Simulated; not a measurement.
SiTe:

```xyz
2
Lattice="3.7143 0.0000 0.0000 -1.8572 3.2167 0.0000 0.0000 0.0000 4.9764" Properties=species:S:1:pos:R:3 pbc="T T T"
Si    0.0000    0.0000    2.4882
Te    0.0000    0.0000    0.0000
```

The cell was built by a generator and needn't be a form met in nature.

* Program: an electronic-structure code
* Task: relaxation of cell and atoms
* Functional: LDA
* Potentials or basis: built-in PAW
* Cutoff: 420 eV (not typed: the program's choice for these potentials)
* k mesh: 8 × 8 × 6
* Occupations: fermi-dirac, width 0.05 eV
* Spin: no spin polarisation

At the start: volume 29.73 Å³/atom.

Task: Where does the relaxation end?

Result: It ends after 8 steps and the volume is 23.01 Å³/atom (-22.6 %); space group P6/mmm (No. 191, to 0.05 Å).

Step by step:
```
step  energy change (eV)  largest force (eV/Å)  volume (Å³)
   1              0.0000                0.0000        59.46
   2             -0.2343                0.0000        54.52
   3             -0.6150                0.0000        50.33
   4             -0.9584                0.0000        47.23
   5             -0.9704                0.0000        44.73
   6             -0.9803                0.0000        46.03
   7             -0.9803                0.0000        46.01
   8             -0.9795                0.0000        46.01
```

Final structure:
```yaml
crystal:
  lattice:
    - [3.11816, 0.00000, 0.00000]
    - [-1.55908, 2.70041, 0.00000]
    - [0.00000, 0.00000, 5.46432]
  atoms:
    - { symbol: Si, position: [0.00000, 0.00000, 0.50000] }
    - { symbol: Te, position: [0.00000, 0.00000, 0.00000] }
```

Caveat: the volume moved by over 15 %; the plane-wave basis is chosen anew once the cell has moved, so the energies of steps on either side of that aren't comparable; the PAW data sets come from PBE, with cores solved anew for the run's functional, which leaves a small shift of forces and pressure.

Cost: the LDA cell relaxation behind this (2 atoms in its input) took 17 s of wall time on 2 threads of Intel Xeon at 2.5 GHz (Skylake/Cascade Lake), with a peak memory of 0.37 GiB. Launch command: `dft run input.yaml --threads 2 --pin off --max-ram 5632MiB --backend cpu --events-out ev --progress --plain --runs-dir out`. The host was shared with other jobs. The program was a development build.
